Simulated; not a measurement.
# Pb: the cost of one run

Method: DFT PBE, scalar-relativistic, plane waves, PAW.

7 further runs of the same task are left out: 1 that didn't finish, 6 set aside as unsound or not needed.

### 1 The structure to begin with

The structure is orthorhombic, space group Fmmm (No. 69). Conventional cell: a = 2.467 Å, b = 4.272 Å, c = 8.528 Å, α = 90.00°, β = 90.00°, γ = 90.00°. C (site symmetry m2m) is surrounded by 3 C at 1.42 Å.

Coordinates:

```xyz
4
Lattice="1.2333 -2.1360 0.0000 1.2333 2.1360 0.0000 0.0000 0.0000 8.5275" Properties=species:S:1:pos:R:3 pbc="T T T"
C     1.2333    1.7800    6.3961
C     1.2333   -0.3560    2.1314
C     1.2333   -1.7800    2.1314
C     1.2333    0.3560    6.3961
```

It goes back to an entry of the Materials Project, which need not be the stable form.

This cell was relaxed beforehand with the same method: volume 11.23 Å³/atom, gap on the mesh none (metal).

### 2 The substitution C → Pb

The start of Pb: fractional positions of relaxed C, cell scaled by 1.524, a guess from tabulated radii.

### 3 Probe: one point at the start (Pb)

The input, input.yaml:

```yaml
crystal:
  lattice:
    - [1.8793415713, -3.254995979, 0.0]
    - [1.8793415713, 3.254995979, 0.0]
    - [0.0, 0.0, 12.9946058919]
  atoms:
    - { symbol: Pb, position: [0.0833317317, 0.9166682683, 0.7500578663] }
    - { symbol: Pb, position: [0.5833317317, 0.4166682683, 0.2499421337] }
    - { symbol: Pb, position: [0.9166682683, 0.0833317317, 0.2499421337] }
    - { symbol: Pb, position: [0.4166682683, 0.5833317317, 0.7500578663] }
basis:
  ecutwfc: 420
kpoints:
  mp_grid: { grid: [6, 6, 2] }
hamiltonian:
  xc: pbe
scf:
  occupations: { method: gaussian, width: 0.1 }
output:
  forces: true
  stress: true
  eigenvalues: true
```

Launch:

```console
$ dft run input.yaml --threads 1 --pin off --max-ram 2560MiB --backend cpu --events-out ev --progress --plain --runs-dir out
```

What time and memory should one allow on 1 thread of AMD EPYC 7R43 (Zen 3), shared host?

About 16 s, with a peak of 0.48 GiB.
